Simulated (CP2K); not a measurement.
# CH7BNP (SMILES CB(N)P) at PBE/DZVP-MOLOPT-SR-GTH (core potential)

Aim: the vertical singlet–triplet gap of CH7BNP at PBE/DZVP-MOLOPT-SR-GTH (core potential), from 2 runs. 

The results are computed with CP2K 2026.2.

## Step 1: The structure to begin with

CH7BNP has 11 atoms, charge 0, and is taken as a singlet. As SMILES, `CB(N)P`. The coordinates come from a PBE0-D4/def2-TZVP relaxation. This is one conformer, not always the lowest.

Bond lengths: C1–B2 1.573 Å, B2–N3 1.394 Å, B2–P4 1.937 Å, C1–H5 1.094 Å, C1–H6 1.094 Å, C1–H7 1.095 Å, N3–H8 1.005 Å, N3–H9 1.007 Å, P4–H10 1.420 Å, P4–H11 1.417 Å. Some angles: C1–B2–N3 120.8°, C1–B2–P4 119.5°, N3–B2–P4 119.5°, B2–C1–H5 111.6°, B2–C1–H6 113.3°, B2–C1–H7 110.2°, B2–N3–H8 124.1°, B2–N3–H9 122.3°, B2–P4–H10 98.9°, B2–P4–H11 97.1°.

## Step 2: A single-point energy at PBE/DZVP-MOLOPT-SR-GTH (core potential)

Contents of calc.inp:

```
&GLOBAL
 PROJECT calc
 RUN_TYPE ENERGY
 PRINT_LEVEL MEDIUM
&END

&FORCE_EVAL
 METHOD Quickstep
 &DFT
  BASIS_SET_FILE_NAME BASIS_MOLOPT
  POTENTIAL_FILE_NAME GTH_POTENTIALS
  &QS
   METHOD GPW
   EPS_DEFAULT 1.0E-10
  &END
  &MGRID
   CUTOFF 400
   REL_CUTOFF 50
   NGRIDS 4
  &END
  &POISSON
   PERIODIC NONE
   POISSON_SOLVER MULTIPOLE
  &END
  # self-consistent field
  &SCF
   SCF_GUESS ATOMIC
   EPS_SCF 1.0E-06
   MAX_SCF 100
   ADDED_MOS 5
   &DIAGONALIZATION
    ALGORITHM STANDARD
   &END
   &MIXING
    METHOD BROYDEN_MIXING
    ALPHA 0.3
    NBUFFER 8
   &END
  &END
  &XC
   &XC_FUNCTIONAL PBE
   &END
  &END
  # extra output
  &PRINT
   &MOMENTS
    PERIODIC F
    REFERENCE COM
    MAX_MOMENT 1
   &END
   &MO ON
    ENERGIES T
    OCCUPATION_NUMBERS T
    NDIGITS 6
    &EACH
     QS_SCF 0
    &END
    ADD_LAST NUMERIC
   &END
   &HIRSHFELD OFF
   &END
  &END
 &END
 &SUBSYS
  &CELL
   ABC 10.9 10.2 11.4
   PERIODIC NONE
  &END
  &COORD
   C      4.304950     5.830950     5.578500
   B      5.401050     4.728550     5.818400
   N      5.825250     4.412450     7.107900
   P      6.069050     3.703450     4.317400
   H      3.494650     5.461550     4.942800
   H      3.861150     6.207650     6.504800
   H      4.738550     6.684950     5.047300
   H      6.532250     3.729150     7.317500
   H      5.441450     4.858550     7.924900
   H      7.405350     3.515050     4.757700
   H      6.371450     4.802650     3.475100
  &END
  &KIND C
   BASIS_SET DZVP-MOLOPT-SR-GTH-q4
   POTENTIAL GTH-PBE-q4
  &END
  &KIND B
   BASIS_SET DZVP-MOLOPT-SR-GTH-q3
   POTENTIAL GTH-PBE-q3
  &END
  &KIND N
   BASIS_SET DZVP-MOLOPT-SR-GTH-q5
   POTENTIAL GTH-PBE-q5
  &END
  &KIND P
   BASIS_SET DZVP-MOLOPT-SR-GTH-q5
   POTENTIAL GTH-PBE-q5
  &END
  &KIND H
   BASIS_SET DZVP-MOLOPT-SR-GTH-q1
   POTENTIAL GTH-PBE-q1
  &END
 &END
&END
```

On the command line:

```
$ OMP_NUM_THREADS=1 cp2k.psmp -i calc.inp > calc.out 2>&1
```

Standard output:

```text
CP2K| version string:                                       CP2K version 2026.2
[...]
 GLOBAL| Method name                                                        CP2K
[...]
 GLOBAL| Run type                                                         ENERGY
[...]
 DFT| Spin restricted Kohn-Sham (RKS) calculation                            RKS
 DFT| Multiplicity                                                             1
[...]
 DFT| Charge                                                                   0
[...]
 FUNCTIONAL| PBE:
 QS| Method:                                                                 GPW
[...]
 QS| Density cutoff [a.u.]:                                                200.0
[...]
 QS| Relative density cutoff [a.u.]:                                        25.0
[...]
                             - Atoms:                                         11
[...]
                             - Spherical basis functions:                     87
[...]
 Number of electrons:                                                         24
[...]
     1 NoMix/Diag. 0.30E+00    1.4     1.16222259       -28.2227217517 -2.82E+01
[...]
    20 Broy./Diag. 0.30E+00    1.8     0.00000079       -29.2398586132  5.27E-06
  *** SCF run converged in    20 steps ***
[...]
  Overlap energy of the core charge distribution:               0.00000236869314
  Self energy of the core charge distribution:                -70.51924344914475
  Core Hamiltonian energy:                                     20.72307638711946
  Hartree energy:                                              30.11237130728493
  Exchange-correlation energy:                                 -9.55606522711150
  Total energy:                                               -29.23985861315872
[...]
                     Mulliken Population Analysis
 #  Atom  Element  Kind  Atomic population                           Net charge
       1     C        1          4.372068                             -0.372068
       2     B        2          2.897193                              0.102807
       3     N        3          5.063436                             -0.063436
       4     P        4          5.214699                             -0.214699
       5     H        5          0.923358                              0.076642
       6     H        5          0.932029                              0.067971
       7     H        5          0.921777                              0.078223
       8     H        5          0.900190                              0.099810
       9     H        5          0.898881                              0.101119
      10     H        5          0.940986                              0.059014
      11     H        5          0.935384                              0.064616
 # Total charge                             24.000000                  0.000000
[...]
  Dipole moment [Debye]
    X=  0.4864148E+00 Y=  0.7585275E+00 Z=  0.2092434E+01  Total=      2.2782109
 ENERGY| Total FORCE_EVAL ( QS ) energy [hartree]            -29.239858613158717
[...]
```

Wall time 36 s (1 thread of Arm Neoverse V2, shared host); peak memory 1.7 GiB.

## Step 3: The triplet, same level

Contents of molecule.xyz:

```xyz
11

C     -1.093200     0.922600    -0.128000
B      0.002900    -0.179800     0.111900
N      0.427100    -0.495900     1.401400
P      0.670900    -1.204900    -1.389100
H     -1.903500     0.553200    -0.763700
H     -1.537000     1.299300     0.798300
H     -0.659600     1.776600    -0.659200
H      1.134100    -1.179200     1.611000
H      0.043300    -0.049800     2.218400
H      2.007200    -1.393300    -0.948800
H      0.973300    -0.105700    -2.231400
```

Contents of mol.inp:

```
&GLOBAL
    PROJECT_NAME mol
    RUN_TYPE ENERGY
    PRINT_LEVEL MEDIUM
&END
&FORCE_EVAL
    METHOD Quickstep
    &DFT
        BASIS_SET_FILE_NAME BASIS_MOLOPT
        POTENTIAL_FILE_NAME GTH_POTENTIALS
        MULTIPLICITY 3
        UNRESTRICTED_KOHN_SHAM T
        ! Quickstep
        &QS
            METHOD GPW
            EPS_DEFAULT 1.0E-10
        &END
        ! real-space grids
        &MGRID
            CUTOFF 400
            REL_CUTOFF 50
            NGRIDS 4
        &END
        &POISSON
            PERIODIC NONE
            POISSON_SOLVER MULTIPOLE
        &END
        ! SCF settings
        &SCF
            SCF_GUESS ATOMIC
            EPS_SCF 1.0E-06
            MAX_SCF 40
            &OT
                MINIMIZER DIIS
                PRECONDITIONER FULL_ALL
            &END
            &OUTER_SCF
                EPS_SCF 1.0E-06
                MAX_SCF 6
            &END
        &END
        &XC
            &XC_FUNCTIONAL PBE
            &END
        &END
        ! extra output
        &PRINT
            &MOMENTS
                PERIODIC F
                REFERENCE COM
                MAX_MOMENT 1
            &END
            &MO_CUBES
                NLUMO 3
                NHOMO -1
                WRITE_CUBE F
            &END
            &HIRSHFELD OFF
            &END
        &END
    &END
    ! structure
    &SUBSYS
        &CELL
            ABC 10.9 10.2 11.4
            PERIODIC NONE
        &END
        &TOPOLOGY
            COORD_FILE_NAME molecule.xyz
            COORD_FILE_FORMAT XYZ
            &CENTER_COORDINATES
            &END
        &END
        &KIND C
            BASIS_SET DZVP-MOLOPT-SR-GTH-q4
            POTENTIAL GTH-PBE-q4
        &END
        &KIND B
            BASIS_SET DZVP-MOLOPT-SR-GTH-q3
            POTENTIAL GTH-PBE-q3
        &END
        &KIND N
            BASIS_SET DZVP-MOLOPT-SR-GTH-q5
            POTENTIAL GTH-PBE-q5
        &END
        &KIND P
            BASIS_SET DZVP-MOLOPT-SR-GTH-q5
            POTENTIAL GTH-PBE-q5
        &END
        &KIND H
            BASIS_SET DZVP-MOLOPT-SR-GTH-q1
            POTENTIAL GTH-PBE-q1
        &END
    &END
&END
```

On the command line:

```
$ OMP_NUM_THREADS=1 cp2k.psmp -i mol.inp -o mol.out
```

Standard output:

```text
CP2K| version string:                                       CP2K version 2026.2
[...]
 GLOBAL| Method name                                                        CP2K
[...]
 GLOBAL| Run type                                                         ENERGY
[...]
 DFT| Spin unrestricted (spin-polarized) Kohn-Sham calculation               UKS
 DFT| Multiplicity                                                             3
[...]
 DFT| Charge                                                                   0
[...]
 FUNCTIONAL| PBE:
 QS| Method:                                                                 GPW
[...]
 QS| Density cutoff [a.u.]:                                                200.0
[...]
 QS| Relative density cutoff [a.u.]:                                        25.0
[...]
                             - Atoms:                                         11
[...]
                             - Spherical basis functions:                     87
[...]
 Number of electrons:                                                         13
[...]
     1 OT DIIS     0.15E+00    2.3     0.08538991       -26.8400930527 -2.68E+01
[...]
    32 OT DIIS     0.15E+00    2.6     0.00000083       -29.0522448499 -9.69E-10
  *** SCF run converged in    32 steps ***
[...]
  Overlap energy of the core charge distribution:               0.00000236869314
  Self energy of the core charge distribution:                -70.51924344914475
  Core Hamiltonian energy:                                     20.89934190145745
  Hartree energy:                                              30.13612944618029
  Exchange-correlation energy:                                 -9.56847511713012
  Total energy:                                               -29.05224484994399
[...]
                     Mulliken Population Analysis
 #  Atom  Element  Kind  Atomic population (alpha,beta) Net charge  Spin moment
       1     C        1         2.197402     2.179524    -0.376926     0.017878
       2     B        2         1.931660     1.143333    -0.074992     0.788327
       3     N        3         2.650972     2.405116    -0.056088     0.245857
       4     P        4         2.907186     2.103794    -0.010980     0.803392
       5     H        5         0.472603     0.459355     0.068041     0.013248
       6     H        5         0.472307     0.462698     0.064995     0.009608
       7     H        5         0.477287     0.454365     0.068348     0.022922
       8     H        5         0.454927     0.454793     0.090280     0.000135
       9     H        5         0.452766     0.445312     0.101923     0.007454
      10     H        5         0.488390     0.453468     0.058142     0.034922
      11     H        5         0.494499     0.438242     0.067259     0.056257
 # Total charge and spin       13.000000    11.000000    -0.000000     2.000000
[...]
  Dipole moment [Debye]
    X=  0.1260100E+01 Y= -0.9017898E+00 Z=  0.4014105E+00  Total=      1.6006897
[...]
 HOMO - LUMO gap [eV] :    0.531816
 ENERGY| Total FORCE_EVAL ( QS ) energy [hartree]            -29.052244849943985
[...]
```

It took 3.2 min on 1 thread of Arm Neoverse V2, shared host; peak memory 1.2 GiB.

## Step 4: Results

Level: PBE/DZVP-MOLOPT-SR-GTH (core potential).

```
                                        quantity         value
                           singlet: total energy  -29.23986 Eh
                          singlet: dipole moment        2.28 D
                            singlet: HOMO energy      -5.68 eV
                            singlet: LUMO energy      -0.36 eV
                          singlet: HOMO–LUMO gap       5.32 eV
                           triplet: total energy  -29.05224 Eh
                          triplet: dipole moment        1.60 D
     triplet: HOMO energy (highest over α and β)      -0.81 eV
                                   triplet: ⟨S²⟩         2.005
vertical energy of the triplet above the singlet      5.105 eV
```

What this shows: At this shape the triplet lies 5.11 eV (493 kJ/mol) above the singlet.
